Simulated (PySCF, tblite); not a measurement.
**C5H14GeN2: geometry, infrared bands and NMR shifts**

Wanted: the infrared bands and NMR shifts of C5H14GeN2 (`NC[C@H]1C[CH2][GeH2][NH]C1`), by calculation.

Computed with tblite 0.8.0 and PySCF 2.14.0, with density-fitted response routines of our own, on a single molecule in the gas phase. Atoms are numbered from 0 throughout.

## (1) Starting geometry

22 atoms, charge 0, multiplicity 1; geometry from: force field or distance geometry start.

Bonds of the start (Å): N0–C1 1.47, C1–C2 1.54, C2–C3 1.57, C3–C4 1.53, C4–Ge5 1.94, Ge5–N6 1.86, N6–C7 1.47, C7–C2 1.55, N0–H8 1.04, N0–H9 1.05, C1–H10 1.11, C1–H11 1.12, C2–H12 1.12, C3–H13 1.11, C3–H14 1.11, C4–H15 1.11, C4–H16 1.11, Ge5–H17 1.55, Ge5–H18 1.55, N6–H19 1.04, C7–H20 1.12, C7–H21 1.11.

## (2) Optimising the geometry with GFN2-xTB

Job settings and geometry (Å):

```
{"job": {"kind": "relax", "xc": "GFN2-xTB", "basis": "xTB"}, "charge": 0, "multiplicity": 1}
N      3.084900     0.028400    -0.225800
C      1.943200    -0.863600    -0.483200
C      0.607700    -0.304900     0.042000
C      0.183200     0.966700    -0.777800
C     -1.025900     1.680200    -0.163600
Ge    -2.493400     0.432200     0.040100
N     -1.672000    -1.084600     0.746000
C     -0.482100    -1.403500    -0.048100
H      3.074500     0.800900    -0.926900
H      2.992000     0.448100     0.734700
H      1.878300    -1.091000    -1.563600
H      2.162700    -1.830500     0.045400
H      0.717700    -0.023200     1.119700
H     -0.033200     0.677100    -1.825100
H      1.011800     1.701900    -0.788000
H     -1.344600     2.513600    -0.823900
H     -0.759100     2.100800     0.827700
H     -3.104900     0.095200    -1.340400
H     -3.552700     0.991800     1.028800
H     -2.350600    -1.870500     0.648500
H     -0.775100    -1.585200    -1.109800
H     -0.073100    -2.360300     0.338800
```

Launch:

```bash
> OMP_NUM_THREADS=1 python probes_run.py task.json out
```

This one command runs all jobs of the session in turn.

Output:

```text
step      E/eV     max force
  0    -696.30541    1.373
  1    -696.42517    0.591
  2    -696.48480    0.521
  3    -696.51234    0.381
  4    -696.53209    0.245
  5    -696.54433    0.239
  6    -696.56141    0.345
  7    -696.57777    0.358
  8    -696.59053    0.283
  9    -696.59789    0.206
 10    -696.60351    0.154
 11    -696.60945    0.203
 12    -696.61507    0.216
 13    -696.61929    0.136
 14    -696.62227    0.120
 15    -696.62452    0.116
 16    -696.62648    0.105
 17    -696.62831    0.086
 18    -696.62979    0.079
 19    -696.63097    0.079
 20    -696.63202    0.078
 21    -696.63298    0.068
 22    -696.63380    0.073
 23    -696.63445    0.075
 24    -696.63499    0.063
 25    -696.63550    0.053
 26    -696.63602    0.052
 27    -696.63650    0.070
 28    -696.63693    0.067
 29    -696.63735    0.047
 30    -696.63784    0.060
 31    -696.63850    0.072
 32    -696.63928    0.077
 33    -696.63998    0.058
 34    -696.64044    0.048
 35    -696.64073    0.039
 36    -696.64098    0.053
 37    -696.64123    0.047
 38    -696.64144    0.031
 39    -696.64163    0.029
 40    -696.64181    0.042
 41    -696.64200    0.048
 42    -696.64217    0.031
 43    -696.64228    0.025
 44    -696.64238    0.024
 45    -696.64250    0.035
 46    -696.64263    0.033
 47    -696.64273    0.019
 48    -696.64280    0.019
 49    -696.64286    0.019
 50    -696.64294    0.027
 51    -696.64304    0.030
 52    -696.64316    0.028
 53    -696.64325    0.022
 54    -696.64334    0.020
 55    -696.64343    0.025
 56    -696.64353    0.025
 57    -696.64362    0.023
 58    -696.64368    0.017
 59    -696.64372    0.011
 60    -696.64375    0.014
 61    -696.64378    0.012
 62    -696.64381    0.011
 63    -696.64383    0.011
 64    -696.64387    0.012
 65    -696.64391    0.013
 66    -696.64395    0.013
 67    -696.64398    0.013
 68    -696.64403    0.015
 69    -696.64409    0.018
 70    -696.64418    0.022
 71    -696.64425    0.017
 72    -696.64430    0.013
 73    -696.64433    0.010
 74    -696.64435    0.016
 75    -696.64439    0.020
 76    -696.64443    0.017
 77    -696.64447    0.015
 78    -696.64450    0.015
 79    -696.64455    0.019
 80    -696.64461    0.021
 81    -696.64467    0.016
 82    -696.64472    0.016
 83    -696.64477    0.017
 84    -696.64484    0.028
 85    -696.64491    0.025
 86    -696.64497    0.013
 87    -696.64499    0.010
 88    -696.64502    0.015
 89    -696.64505    0.020
 90    -696.64509    0.017
 91    -696.64512    0.014
 92    -696.64515    0.011
 93    -696.64517    0.013
 94    -696.64519    0.014
 95    -696.64522    0.012
 96    -696.64524    0.010
 97    -696.64525    0.009
```

Along the way: (not every step is listed)

| step | energy from step 0 (eV) | largest force (eV/Å) |
| --- | --- | --- |
| 0 | 0.0000 | 1.3728 |
| 1 | -0.1198 | 0.5905 |
| 2 | -0.1794 | 0.5208 |
| 3 | -0.2069 | 0.3807 |
| 4 | -0.2267 | 0.2449 |
| 5 | -0.2389 | 0.2388 |
| 6 | -0.2560 | 0.3447 |
| 7 | -0.2724 | 0.3583 |
| 8 | -0.2851 | 0.2832 |
| 16 | -0.3211 | 0.1055 |
| 24 | -0.3296 | 0.0629 |
| 32 | -0.3339 | 0.0770 |
| 40 | -0.3364 | 0.0423 |
| 48 | -0.3374 | 0.0191 |
| 56 | -0.3381 | 0.0248 |
| 64 | -0.3385 | 0.0124 |
| 72 | -0.3389 | 0.0125 |
| 80 | -0.3392 | 0.0210 |
| 88 | -0.3396 | 0.0149 |
| 92 | -0.3397 | 0.0112 |
| 93 | -0.3398 | 0.0134 |
| 94 | -0.3398 | 0.0140 |
| 95 | -0.3398 | 0.0122 |
| 96 | -0.3398 | 0.0100 |
| 97 | -0.3398 | 0.0092 |

Distances of close pairs at the start and the end, largest changes first:

| bond | before (Å) | after (Å) | change (Å) |
| --- | --- | --- | --- |
| Ge5–H18 | 1.553 | 1.503 | -0.050 |
| Ge5–N6 | 1.864 | 1.818 | -0.046 |
| C2–C3 | 1.571 | 1.531 | -0.041 |
| N0–H9 | 1.052 | 1.015 | -0.037 |
| C4–Ge5 | 1.937 | 1.971 | +0.034 |
| N6–H19 | 1.043 | 1.011 | -0.032 |
| C1–H11 | 1.124 | 1.094 | -0.029 |
| N0–H8 | 1.043 | 1.014 | -0.029 |

The next job starts from the end point, and lists it.

## (3) Vibrational analysis with GFN2-xTB

Job settings and geometry (Å):

```
{"job": {"kind": "ir", "xc": "GFN2-xTB", "basis": "xTB"}, "charge": 0, "multiplicity": 1}
N      3.081381     0.039799    -0.193849
C      1.947840    -0.820084    -0.471350
C      0.572633    -0.293360    -0.008843
C      0.139624     0.913931    -0.844492
C     -1.004244     1.691006    -0.197822
Ge    -2.541478     0.477681     0.024130
N     -1.701756    -1.036103     0.577934
C     -0.456961    -1.422573    -0.074182
H      2.989169     0.926144    -0.678211
H      3.136027     0.236425     0.800304
H      1.923793    -0.998056    -1.550315
H      2.146777    -1.776281     0.021823
H      0.652722     0.018359     1.039939
H     -0.165436     0.565615    -1.836431
H      0.992442     1.586952    -0.984182
H     -1.253081     2.559894    -0.808235
H     -0.686831     2.061978     0.778198
H     -3.317139     0.333023    -1.279777
H     -3.528300     0.808983     1.108939
H     -2.280669    -1.847018     0.747960
H     -0.601087    -1.710239    -1.127022
H     -0.055835    -2.296692     0.451201
```

Output:

```text
mode    cm-1     km/mol
  1      62.7      0.21
  2      91.0      3.22
  3     152.2      2.82
  4     169.6      2.07
  5     235.1      8.74
  6     250.0      3.73
  7     303.2     32.58
  8     366.4      6.59
  9     391.3     13.03
 10     436.1     47.98
 11     453.5      3.93
 12     484.3    115.19
 13     538.3     40.86
 14     572.2     54.10
 15     604.1      6.54
 16     628.9     44.78
 17     682.3    196.25
 18     765.3     85.41
 19     828.9    260.83
 20     846.1     22.07
 21     900.6     15.39
 22     912.2      7.51
 23     945.1    184.29
 24    1002.2     32.03
 25    1043.7     21.37
 26    1053.7     24.15
 27    1077.5     21.37
 28    1103.4      7.94
 29    1117.0      4.55
 30    1128.0     17.57
 31    1165.9      0.74
 32    1196.8      3.74
 33    1232.1     41.53
 34    1243.5     15.76
 35    1278.6      6.09
 36    1283.4      2.56
 37    1308.1      2.85
 38    1326.2      6.46
 39    1344.4     15.23
 40    1361.0      0.31
 41    1374.5      3.29
 42    1457.6      0.76
 43    1479.9      1.03
 44    1490.1      0.78
 45    1501.5      0.79
 46    1572.1     25.57
 47    1818.7    438.79
 48    1981.5    480.24
 49    2835.5     72.02
 50    2914.6     33.72
 51    2920.6     80.26
 52    2923.3     57.30
 53    2942.4     20.76
 54    2950.9     59.96
 55    2958.4     74.18
 56    2963.5     81.53
 57    2972.8     41.28
 58    3383.4     12.03
 59    3399.8      8.78
 60    3414.3      9.19
```

Which atoms move in the most intense modes:

| cm⁻¹ | km/mol | atoms |
| --- | --- | --- |
| 484 | 115.2 | H19 39 %, N6 25 % |
| 682 | 196.2 | H18 31 %, N6 22 %, H19 15 %, H17 12 % |
| 765 | 85.4 | C4 25 %, H15 25 %, H16 17 %, H17 11 % |
| 829 | 260.8 | H18 52 %, H17 44 % |
| 945 | 184.3 | H9 32 %, N0 25 %, H8 20 % |
| 1819 | 438.8 | H17 96 % |
| 1982 | 480.2 | H18 96 % |
| 2964 | 81.5 | H10 73 %, H11 18 % |

## (4) NMR shieldings: PBE0/pcSseg-1

Settings changed since step 3:

```diff
@@ -1,2 +1,2 @@
-{"job": {"kind": "ir", "xc": "GFN2-xTB", "basis": "xTB"}, "charge": 0, "multiplicity": 1}
+{"job": {"kind": "nmr", "xc": "PBE0", "basis": "pcSseg-1"}, "charge": 0, "multiplicity": 1}
 N      3.081381     0.039799    -0.193849
```

Method: GIAO PBE0/pcSseg-1 NMR shielding, non-relativistic, gas phase.

Output:

```text
coarse grid: 78168 points
cycle   1  E = -2384.4704288478  dE =  1.978e-01  |g| = 9.856e-01  |ddm| = 4.221e+00
cycle   2  E = -2384.4030945706  dE =  6.733e-02  |g| = 1.102e+00  |ddm| = 1.358e+00
cycle   3  E = -2384.5727633617  dE = -1.697e-01  |g| = 1.456e-01  |ddm| = 8.881e-01
cycle   4  E = -2384.5766781467  dE = -3.915e-03  |g| = 6.183e-02  |ddm| = 1.659e-01
cycle   5  E = -2384.5773703289  dE = -6.922e-04  |g| = 8.789e-03  |ddm| = 5.933e-02
cycle   6  E = -2384.5773865813  dE = -1.625e-05  |g| = 2.695e-03  |ddm| = 1.089e-02
cycle   7  E = -2384.5773880150  dE = -1.434e-06  |g| = 6.588e-04  |ddm| = 2.674e-03
final grid: 166272 points
cycle   8  E = -2384.5773618104  dE = -1.172e-07  |g| = 8.272e-04  |ddm| = 3.331e-03
cycle   9  E = -2384.5773616977  dE =  1.128e-07  |g| = 1.109e-03  |ddm| = 1.654e-03
cycle  10  E = -2384.5773619604  dE = -2.627e-07  |g| = 6.651e-05  |ddm| = 9.232e-04
cycle  11  E = -2384.5773619613  dE = -9.209e-10  |g| = 2.249e-05  |ddm| = 9.050e-05
converged SCF energy = -2384.5773619613

GIAO shielding tensors (ppm)
atom      isotropic    diamagn.    paramagn.     s11        s22        s33       span
  0 N      235.634     317.493     -81.859    200.835    231.997    274.070     73.235
  1 C      134.913     244.726    -109.813    108.447    139.856    156.437     47.990
  2 C      133.767     248.620    -114.853    106.021    140.754    154.527     48.506
  3 C      155.749     249.469     -93.720    142.382    156.738    168.126     25.743
  4 C      172.946     248.814     -75.867    162.612    172.116    184.112     21.500
  5 Ge    1422.234    2754.288   -1332.053   1328.381   1409.669   1528.654    200.273
  6 N      244.097     321.172     -77.075    203.922    232.893    295.477     91.555
  7 C      131.251     245.880    -114.629    118.021    125.890    149.842     31.821
  8 H       30.474      32.534      -2.060     23.165     29.739     38.517     15.353
  9 H       31.715      32.500      -0.785     25.231     28.790     41.125     15.895
 10 H       29.574      30.489      -0.916     24.215     30.349     34.157      9.942
 11 H       29.025      30.353      -1.328     22.685     30.428     33.962     11.277
 12 H       30.770      34.829      -4.060     27.636     30.657     34.015      6.380
 13 H       30.674      33.208      -2.534     26.996     29.880     35.144      8.148
 14 H       29.444      33.463      -4.020     23.374     29.702     35.255     11.881
 15 H       30.594      29.457       1.137     25.211     27.825     38.746     13.535
 16 H       30.607      31.109      -0.501     26.112     28.626     37.085     10.973
 17 H       26.816      28.526      -1.710     20.413     21.294     38.742     18.329
 18 H       27.296      28.316      -1.020     20.458     21.868     39.561     19.103
 19 H       31.760      31.111       0.649     21.124     29.424     44.732     23.609
 20 H       28.956      32.035      -3.079     24.088     28.959     33.819      9.731
 21 H       28.619      31.740      -3.121     22.852     29.176     33.827     10.975
```

Run time: 1.9 min. Hardware: 1 thread of Arm Neoverse N1, shared host; peak memory 1.1 GiB.

Shifts follow as δ = σ(reference) − σ, with reference shieldings (ppm) from runs at the same level and on the same kind of geometry: 1H TMS 31.72, 13C TMS 186.9, 15N NH3 267.7, 73Ge GeMe4 1331. The references are single molecules in the gas phase, so shifts against H2O, NH3, PH3, H3PO4 or CFCl3 are not on the usual liquid scales and can be off by tens of ppm. Atoms listed in one row are averaged.

| atoms | environment | σ (ppm) | δ (ppm) |
| --- | --- | --- | --- |
| C7 | sp3 CH2 bonded to N | 131.3 | 55.7 |
| C2 | sp3 CH in a ring | 133.8 | 53.2 |
| C1 | sp3 CH2 bonded to N | 134.9 | 52.0 |
| C3 | sp3 CH2 in a ring | 155.7 | 31.2 |
| C4 | sp3 CH2 bonded to Ge | 172.9 | 14.0 |
| H17 | hydrogen on a germanium bonded to C, N, in a 6-membered ring | 26.82 | 4.90 |
| H18 | hydrogen on a germanium bonded to C, N, in a 6-membered ring | 27.30 | 4.42 |
| H21 | hydrogen on an sp3 CH2 bonded to N | 28.62 | 3.10 |
| H20 | hydrogen on an sp3 CH2 bonded to N | 28.96 | 2.76 |
| H11 | hydrogen on an sp3 CH2 bonded to N | 29.02 | 2.69 |
| H14 | hydrogen on an sp3 CH2 in a ring | 29.44 | 2.27 |
| H10 | hydrogen on an sp3 CH2 bonded to N | 29.57 | 2.14 |
| H15 | hydrogen on an sp3 CH2 bonded to Ge | 30.59 | 1.12 |
| H16 | hydrogen on an sp3 CH2 bonded to Ge | 30.61 | 1.11 |
| H13 | hydrogen on an sp3 CH2 in a ring | 30.67 | 1.04 |
| H12 | hydrogen on an sp3 CH in a ring | 30.77 | 0.95 |
| H8, H9 | hydrogen on an amine nitrogen | 31.09 | 0.62 |
| H19 | hydrogen on a nitrogen bonded to C, Ge, in a 6-membered ring | 31.76 | -0.04 |
| N0 | amine nitrogen | 235.6 | 32.1 |
| N6 | nitrogen bonded to C, Ge, H, in a 6-membered ring | 244.1 | 23.6 |
| Ge5 | germanium bonded to C, N, 2 H, in a 6-membered ring | 1422 | -91 |

The run also stored atomic charges by several schemes (e):

| atoms | Mulliken | IAO | Hirshfeld | ESP fit |
| --- | --- | --- | --- | --- |
| N0 | -0.45 | -0.57 | -0.24 | -0.95 |
| C1 | 0.03 | -0.15 | -0.03 | 0.23 |
| C2 | -0.37 | -0.12 | -0.04 | -0.08 |
| C3 | -0.19 | -0.25 | -0.07 | 0.03 |
| C4 | -0.45 | -0.50 | -0.15 | -0.43 |
| Ge5 | 0.61 | 0.74 | 0.37 | 0.54 |
| N6 | -0.71 | -0.65 | -0.26 | -0.74 |
| C7 | 0.06 | -0.14 | -0.03 | -0.01 |

Mayer bond orders: N0–C1 1.04, C1–C2 1.01, C2–C3 0.98, C3–C4 1.03, C4–Ge5 0.95, Ge5–N6 0.90, N6–C7 0.98, C7–C2 1.00.

Ring of atoms C2, C3, C4, Ge5, N6, C7: NICS(0) -2.5, NICS(1) -1.8, NICS(1)zz 4.7 ppm (means of both faces).

The fields below are evaluated on a grid from the run's orbitals.

Frontier orbitals at PBE0/pcSseg-1, with the share of their density that lies nearest to each atom:

| orbital | energy (eV) | lies on |
| --- | --- | --- |
| HOMO | -6.39 | N6 50 %; N0 11 %; H17, H19, H20 about 7 % each |
| LUMO | 1.01 | H18, H19 about 14 % each; Ge5 12 %; H17 10 % |

ELF in a plane through or near 9 of the atoms.

Values, 10 rows by 14 columns:
```
0.00 0.00 0.00 0.00 0.00 0.00 0.00 0.00 0.00 0.00 0.00 0.00 0.00 0.00
0.00 0.00 0.00 0.00 0.00 0.00 0.01 0.01 0.00 0.00 0.00 0.00 0.00 0.00
0.00 0.00 0.00 0.01 0.27 0.01 0.98 0.94 0.03 0.93 0.33 0.00 0.00 0.00
0.00 0.00 0.00 0.22 1.00 0.58 0.59 0.58 0.66 0.90 0.16 0.00 0.00 0.00
0.00 0.00 0.40 0.22 0.62 0.69 0.52 0.76 0.59 0.86 0.24 0.23 0.06 0.00
0.00 0.01 0.91 0.89 0.68 0.43 0.43 0.44 0.17 0.36 0.50 0.66 0.20 0.00
0.00 0.00 0.16 0.75 0.97 0.06 0.72 0.78 0.44 0.80 0.25 0.13 0.03 0.00
0.00 0.00 0.00 0.17 0.23 0.18 0.75 0.14 0.84 0.82 0.02 0.00 0.00 0.00
0.00 0.00 0.00 0.00 0.00 0.00 0.00 0.02 0.45 0.45 0.00 0.00 0.00 0.00
0.00 0.00 0.00 0.00 0.00 0.00 0.00 0.00 0.00 0.00 0.00 0.00 0.00 0.00
```
The map spans 12.6 Å across and 10.1 Å up, centred on the molecule. Atoms in the plane (x, y in Å): N0 (-3.0, -0.4), C2 (-0.6, 0.3), C4 (1.2, -1.5), Ge5 (2.6, -0.1), N6 (1.6, 1.3), H8 (-2.9, -1.3), H11 (-2.3, 1.5), H19 (2.1, 2.2), H21 (-0.2, 2.4).

On the surface of density 0.002 e/bohr³ the electrostatic potential runs from -1.68 V near N0 to 1.27 V near H19.

## (5) What came out

```
                                                              quantity                                                                              value
                             strongest single infrared mode (GFN2-xTB)                                                              1982 cm⁻¹, 480 km/mol
                                          zero-point energy (GFN2-xTB)                                                                     116.0 kcal/mol
                                13C shifts against TMS (PBE0/pcSseg-1)                                                   55.7, 53.2, 52.0, 31.2, 14.0 ppm
1H shifts against TMS (PBE0/pcSseg-1, means over atoms taken as alike)  4.90, 4.42, 3.10, 2.76, 2.69, 2.27, 2.14, 1.12, 1.11, 1.04, 0.95, 0.62, -0.04 ppm
                                15N shifts against NH3 (PBE0/pcSseg-1)                                                                     32.1, 23.6 ppm
                             73Ge shifts against GeMe4 (PBE0/pcSseg-1)                                                                            -91 ppm
                                 surface potential, least and greatest                                                                 -1.68 V and 1.27 V
```

**Reading.** Relaxing lowered the energy by 0.340 eV in 97 steps; the close pair that moved most is Ge5–H18, from 1.553 to 1.503 Å. All 60 modes are real, so the xTB geometry is a minimum. The strongest single mode, at 1982 cm⁻¹, moves mainly H18. Unscaled tight-binding wavenumbers are off by several per cent, some by more. Its intensities can rank the bands wrongly. At PBE0/pcSseg-1: The largest span, 200 ppm, is at Ge5, where the paramagnetic term is -1332 ppm. Spin-orbit coupling is left out, which matters for shieldings and couplings at and beside the heavy atoms.
